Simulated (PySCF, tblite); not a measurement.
# C2H14N2Si4: infrared bands, NMR shifts, electronic excitations and core binding energies in gas and solvents, part 2 of 4

tblite 0.8.0 and PySCF 2.14.0. Atoms count from 0. The steps go on from the part before.

**5. Shielding tensors: PBE0/pcSseg-1**

Job settings and geometry (Å):

```
{"job": {"kind": "nmr", "xc": "PBE0", "basis": "pcSseg-1"}, "charge": 0, "multiplicity": 1}
Si    -2.334975    -1.734871     0.420189
N     -1.501124    -0.221881     0.162901
Si    -2.250606     1.348770     0.342940
C     -0.067627    -0.352400    -0.136981
C      0.852548    -0.194761     1.090051
Si     2.637903    -0.093912     0.476620
N      2.337667     0.630839    -1.085124
Si     0.656261     0.756975    -1.519764
H     -2.280938    -2.582931    -0.813299
H     -3.756840    -1.449473     0.767367
H     -1.697445    -2.527416     1.520722
H     -3.523281     1.158283     1.097132
H     -2.567874     2.003765    -0.965638
H     -1.351544     2.273055     1.101672
H      0.103103    -1.369121    -0.547518
H      0.619680     0.754738     1.603198
H      0.687030    -1.002043     1.822526
H      3.508258     0.748577     1.355164
H      3.285914    -1.442069     0.376186
H      3.082964     0.939115    -1.699277
H      0.117890     2.153598    -1.448912
H      0.362029     0.234769    -2.889588
```

With the program's defaults for keys left out, this is: GIAO PBE0/pcSseg-1 NMR shielding, non-relativistic, gas phase.

What it wrote:

```text
coarse grid: 19472 points
cycle   1  E = -1351.2806256261  dE =  4.709e-01  |g| = 5.766e-01  |ddm| = 4.287e+00
cycle   2  E = -1351.1988336770  dE =  8.179e-02  |g| = 8.263e-01  |ddm| = 1.253e+00
cycle   3  E = -1351.3512648515  dE = -1.524e-01  |g| = 8.290e-02  |ddm| = 8.664e-01
cycle   4  E = -1351.3525826051  dE = -1.318e-03  |g| = 3.550e-02  |ddm| = 1.133e-01
cycle   5  E = -1351.3528551420  dE = -2.725e-04  |g| = 1.095e-02  |ddm| = 4.066e-02
cycle   6  E = -1351.3528784589  dE = -2.332e-05  |g| = 3.393e-03  |ddm| = 1.230e-02
cycle   7  E = -1351.3528809360  dE = -2.477e-06  |g| = 5.822e-04  |ddm| = 3.306e-03
final grid: 167312 points
cycle   8  E = -1351.3935710425  dE = -2.426e-05  |g| = 7.606e-03  |ddm| = 2.612e-02
cycle   9  E = -1351.3935535794  dE =  1.746e-05  |g| = 1.142e-02  |ddm| = 1.848e-02
cycle  10  E = -1351.3935848606  dE = -3.128e-05  |g| = 7.690e-04  |ddm| = 1.130e-02
cycle  11  E = -1351.3935849538  dE = -9.312e-08  |g| = 3.642e-04  |ddm| = 9.102e-04
cycle  12  E = -1351.3935849826  dE = -2.886e-08  |g| = 5.767e-05  |ddm| = 3.533e-04
cycle  13  E = -1351.3935849831  dE = -5.111e-10  |g| = 3.284e-05  |ddm| = 8.108e-05
cycle  14  E = -1351.3935849834  dE = -2.447e-10  |g| = 4.915e-06  |ddm| = 3.318e-05
converged SCF energy = -1351.3935849834

GIAO shielding tensors (ppm)
atom      isotropic    diamagn.    paramagn.     s11        s22        s33       span
  0 Si     395.833     879.945    -484.113    341.936    365.749    479.814    137.877
  1 N      259.326     327.101     -67.775    227.587    246.799    303.592     76.005
  2 Si     404.932     879.912    -474.980    365.889    381.103    467.802    101.913
  3 C      140.395     251.182    -110.787    107.452    134.311    179.422     71.970
  4 C      170.881     253.568     -82.687    146.625    176.152    189.866     43.241
  5 Si     374.209     879.780    -505.571    335.843    357.097    429.686     93.843
  6 N      258.425     325.302     -66.877    233.738    238.573    302.965     69.228
  7 Si     383.359     881.570    -498.211    353.204    365.811    431.061     77.857
  8 H       26.651      29.242      -2.591     22.838     24.808     32.307      9.469
  9 H       26.542      28.955      -2.413     22.770     25.153     31.701      8.930
 10 H       26.482      29.602      -3.121     22.432     25.260     31.754      9.322
 11 H       26.660      29.412      -2.752     22.897     25.395     31.688      8.791
 12 H       26.601      29.370      -2.769     22.899     24.491     32.413      9.514
 13 H       26.376      30.257      -3.881     22.646     25.388     31.094      8.448
 14 H       28.490      35.128      -6.638     23.680     30.200     31.589      7.909
 15 H       29.721      33.132      -3.412     25.114     29.074     34.973      9.859
 16 H       29.806      32.132      -2.325     24.824     28.427     36.168     11.344
 17 H       26.288      27.936      -1.648     23.046     23.596     32.221      9.175
 18 H       26.373      28.603      -2.230     23.077     23.719     32.323      9.246
 19 H       31.608      29.111       2.497     22.246     27.163     45.415     23.169
 20 H       26.081      30.749      -4.668     21.983     25.396     30.863      8.880
 21 H       26.431      30.018      -3.588     23.154     24.406     31.731      8.577
```

Wall time 2.1 min (1 thread of Arm Neoverse N1, shared host); peak memory 1.1 GiB.

The references, computed at this level on geometries of the same kind, shield at (ppm): ¹H TMS 31.27, ¹³C TMS 184.4, ²⁹Si TMS 352.0, ¹⁵N NH3 265.7. Their shielding less the atom's gives the shift. The references are single molecules in the gas phase, so shifts against H2O, NH3, PH3, H3PO4 or CFCl3 are not on the usual liquid scales and can be off by tens of ppm. Atoms listed in one row are averaged.

| atoms | environment | σ (ppm) | δ (ppm) | δ scaled to CDCl3 |
| --- | --- | --- | --- | --- |
| C3 | sp3 CH bonded to N and Si | 140.4 | 44.0 | 42.2 |
| C4 | sp3 CH2 bonded to Si | 170.9 | 13.5 | 12.6 |
| H20 | hydrogen on a silicon bonded to C, N, in a 5-membered ring | 26.08 | 5.19 | – |
| H17 | hydrogen on a silicon bonded to C, N, in a 5-membered ring | 26.29 | 4.98 | – |
| H18 | hydrogen on a silicon bonded to C, N, in a 5-membered ring | 26.37 | 4.89 | – |
| H21 | hydrogen on a silicon bonded to C, N, in a 5-membered ring | 26.43 | 4.84 | – |
| H8, H9, H10, H11, H12, H13 | hydrogen on a silicon bonded to N | 26.55 | 4.72 | – |
| H14 | hydrogen on an sp3 CH bonded to N and Si | 28.49 | 2.78 | 2.85 |
| H15 | hydrogen on an sp3 CH2 bonded to Si | 29.72 | 1.55 | 1.68 |
| H16 | hydrogen on an sp3 CH2 bonded to Si | 29.81 | 1.46 | 1.60 |
| H19 | hydrogen on a nitrogen bonded to 2 Si, in a 5-membered ring | 31.61 | -0.34 | – |
| Si5 | silicon bonded to C, N, 2 H, in a 5-membered ring | 374.2 | -22.2 | – |
| Si7 | silicon bonded to C, N, 2 H, in a 5-membered ring | 383.4 | -31.4 | – |
| Si0, Si2 | silicon bonded to N, 3 H | 400.4 | -48.4 | – |
| N6 | nitrogen bonded to 2 Si, H, in a 5-membered ring | 258.4 | 7.2 | – |
| N1 | nitrogen bonded to C, 2 Si | 259.3 | 6.3 | – |

The scaled column applies a straight-line fit of computed shieldings to shifts measured in CDCl3 (root-mean-square error 0.21 ppm for H, 2.0 ppm for C).

Charges from the same density, by scheme (e):

| atoms | Mulliken | IAO | Hirshfeld | ESP fit |
| --- | --- | --- | --- | --- |
| Si0, Si2 | 0.60 | 0.71 | 0.33 | 0.42 |
| N1 | -0.91 | -0.76 | -0.26 | -0.45 |
| C3 | -0.29 | -0.26 | -0.06 | 0.02 |
| C4 | -0.47 | -0.55 | -0.17 | -0.44 |
| Si5 | 0.77 | 0.88 | 0.37 | 0.59 |
| N6 | -0.83 | -0.93 | -0.33 | -0.84 |
| Si7 | 0.79 | 0.86 | 0.36 | 0.57 |

Mayer bond orders: Si0–N1 0.93, N1–Si2 0.91, N1–C3 0.88, C3–C4 1.00, C4–Si5 0.92, Si5–N6 0.95, N6–Si7 0.98, Si7–C3 0.87.

Ring of atoms C3, C4, Si5, N6, Si7: NICS(0) -6.2, NICS(1) -3.1, NICS(1)zz -0.1 ppm (means of both faces).

Orbitals, density, ELF and potential are computed afterwards from the orbital file.

Frontier orbitals at PBE0/pcSseg-1, with the share of their density that lies nearest to each atom:

| orbital | energy (eV) | lies on |
| --- | --- | --- |
| HOMO | -6.82 | N1 51 %; C3, C4 about 6 % each; H12 7 % |
| LUMO | -0.07 | Si7 8 %; H12, H20, H21 about 7 % each; N1 7 % |

ELF in a plane through or near 8 of the atoms.

Values, 10 rows by 14 columns:
```
0.00 0.00 0.00 0.00 0.00 0.00 0.00 0.00 0.00 0.00 0.00 0.00 0.00 0.00
0.00 0.00 0.00 0.00 0.00 0.05 0.36 0.01 0.08 0.58 0.04 0.00 0.00 0.00
0.00 0.00 0.00 0.00 0.00 0.89 1.00 0.39 0.89 1.00 0.84 0.00 0.00 0.00
0.00 0.00 0.02 0.38 0.36 0.43 0.95 0.28 0.47 0.93 0.28 0.01 0.00 0.00
0.00 0.00 0.13 0.78 0.51 0.54 0.58 0.42 0.72 0.60 0.05 0.01 0.00 0.00
0.00 0.00 0.01 0.38 0.71 0.11 0.47 0.21 0.50 0.83 0.59 0.99 0.74 0.00
0.00 0.00 0.15 0.94 0.76 0.24 0.20 0.45 0.24 0.48 0.34 1.00 0.95 0.00
0.00 0.00 0.52 1.00 1.00 0.04 0.01 0.00 0.93 1.00 0.51 0.12 0.02 0.00
0.00 0.00 0.00 0.20 0.16 0.00 0.00 0.00 0.77 0.98 0.31 0.00 0.00 0.00
0.00 0.00 0.00 0.00 0.00 0.00 0.00 0.00 0.00 0.00 0.00 0.00 0.00 0.00
```
The map spans 12.9 Å across and 10.5 Å up, centred on the molecule. Atoms in the plane (x, y in Å): Si0 (2.4, -1.3), N1 (1.4, 0.0), C3 (0.0, -0.2), N6 (-2.7, 0.6), H9 (3.8, -1.0), H12 (2.0, 2.6), H18 (-3.1, -2.0), H20 (-0.7, 2.5).

On the surface of density 0.002 e/bohr³ the electrostatic potential runs from -0.37 V near N6 to 1.47 V near H19.

**6. Ultraviolet spectrum: PBE0/def2-SVPD**

The job, as its differences from that of step 5:

```diff
@@ -1,2 +1,2 @@
-{"job": {"kind": "nmr", "xc": "PBE0", "basis": "pcSseg-1"}, "charge": 0, "multiplicity": 1}
+{"job": {"kind": "uv", "xc": "PBE0", "basis": "def2-SVPD", "ip": true}, "charge": 0, "multiplicity": 1}
 Si    -2.334975    -1.734871     0.420189
```

With the program's defaults for keys left out, this is: TDDFT PBE0/def2-SVPD, vertical, gas phase, core orbitals frozen in the response.

What it wrote:

```text
coarse grid: 19472 points
cycle   1  E = -1350.7431515010  dE =  4.260e-01  |g| = 5.544e-01  |ddm| = 6.886e+00
cycle   2  E = -1350.6595124719  dE =  8.364e-02  |g| = 8.058e-01  |ddm| = 1.787e+00
cycle   3  E = -1350.8114979849  dE = -1.520e-01  |g| = 8.065e-02  |ddm| = 1.074e+00
cycle   4  E = -1350.8128588092  dE = -1.361e-03  |g| = 3.846e-02  |ddm| = 1.953e-01
cycle   5  E = -1350.8132077221  dE = -3.489e-04  |g| = 9.387e-03  |ddm| = 6.859e-02
cycle   6  E = -1350.8132264847  dE = -1.876e-05  |g| = 3.668e-03  |ddm| = 1.830e-02
cycle   7  E = -1350.8132295497  dE = -3.065e-06  |g| = 5.186e-04  |ddm| = 5.852e-03
final grid: 167312 points
cycle   8  E = -1350.9749342610  dE = -3.008e-05  |g| = 7.419e-03  |ddm| = 1.436e-01
cycle   9  E = -1350.9749153676  dE =  1.889e-05  |g| = 1.148e-02  |ddm| = 2.520e-02
cycle  10  E = -1350.9749481490  dE = -3.278e-05  |g| = 7.271e-04  |ddm| = 1.597e-02
cycle  11  E = -1350.9749482626  dE = -1.135e-07  |g| = 2.674e-04  |ddm| = 1.430e-03
cycle  12  E = -1350.9749482784  dE = -1.577e-08  |g| = 7.653e-05  |ddm| = 5.912e-04
cycle  13  E = -1350.9749482797  dE = -1.334e-09  |g| = 2.844e-05  |ddm| = 1.865e-04
cycle  14  E = -1350.9749482799  dE = -1.996e-10  |g| = 5.585e-06  |ddm| = 5.386e-05
converged SCF energy = -1350.9749482799

Static polarisability (au): isotropic 142.077, principal 126.020 138.669 161.543

Singlet excitations
state   eV       nm        f      main configurations
  1   5.3876    230.1   0.00492   H->L 0.92
  2   5.9217    209.4   0.00221   H->L+1 0.71, H-1->L 0.17
  3   6.0502    204.9   0.00597   H-1->L 0.62, H->L+1 0.19, H-1->L+1 0.10
  4   6.1817    200.6   0.00826   H->L+2 0.76, H->L+3 0.18
  5   6.3746    194.5   0.01930   H->L+3 0.64, H->L+2 0.20
  6   6.4744    191.5   0.01755   H->L+4 0.39, H-1->L+1 0.36
  7   6.4983    190.8   0.00769   H->L+4 0.42, H-1->L+1 0.41
  8   6.7325    184.2   0.01142   H->L+5 0.73, H->L+6 0.10
  9   6.8868    180.0   0.00798   H-1->L+2 0.49, H->L+6 0.12, H-1->L+4 0.12
 10   6.9773    177.7   0.01157   H->L+6 0.51, H->L+5 0.14, H-1->L+2 0.10

Triplet excitations (Tamm-Dancoff, eV): 5.1179 5.6879 5.8886 6.0273
Vertical ionisation energy (delta-SCF) = 8.3351 eV
```

It took 9.4 min on 1 thread of Arm Neoverse N1, shared host; peak memory 1.2 GiB.

The orbitals next to the gap, with their largest atomic shares:

| orbital | eV | atoms |
| --- | --- | --- |
| HOMO−3 | -9.02 | C4 26 %, Si5 17 %, H18 8 % |
| HOMO−2 | -8.38 | C3 21 %, Si7 13 %, N1 13 % |
| HOMO−1 | -7.45 | N6 48 %, Si5 11 %, Si7 11 % |
| HOMO | -6.80 | N1 45 %, C3 9 %, Si2 7 % |
| LUMO | -0.21 | Si7 14 %, Si2 10 %, Si0 10 % |
| LUMO+1 | 0.17 | Si5 17 %, Si7 17 %, Si0 9 % |
| LUMO+2 | 0.43 | Si2 19 %, Si0 15 %, Si5 8 % |

With each of the 10 states as a Gaussian band of 0.4 eV half-width at 1/e, the curve within the window shown has maxima at 191 nm (ε 2,600) L/(mol cm). Beyond the last state computed it falls off for lack of states. The curve at chosen wavelengths:

nm, ε (L/mol/cm) and a bar:
```
      170        489 ######
      174        960 ###########
      177       1359 ################
      181       1866 ######################
      184       2189 ##########################
      188       2485 #############################
      191       2556 ##############################
      195       2413 ############################
      198       2152 #########################
      202       1694 ####################
      205       1340 ################
      209        930 ###########
      212        694 ########
      216        477 #####
      219        377 ####
      223        301 ###
      226        269 ###
      230        237 ###
      233        213 ##
      237        177 ##
      240        148 #
      244        109 #
      247         83 #
      251         55 
      254         38 
      258         23
```

Leading natural transition orbitals of singlet state 5: the hole lies on N1 52 %; C3, C4 about 7 % each; H10, H12 about 6 % each; the particle on H17, H18, H19 about 7 % each; 5 H atoms about 6 % each.

Leading natural transition orbitals of singlet state 1: the hole lies on N1 53 %; C3, C4 about 6 % each; H12 7 %; the particle on H12, H20 about 8 % each; N1 7 %; Si0, Si2, Si7 about 6 % each.

Ground-state properties from the same run:

| property | computed |
| --- | --- |
| dipole moment (D) | 1.11 |
| polarisability (Å³) | 21.05 |
| HOMO–LUMO gap (eV) | 6.60 |
| −ε(HOMO) (eV) | 6.80 |

(Continued in part 3 of 4.)
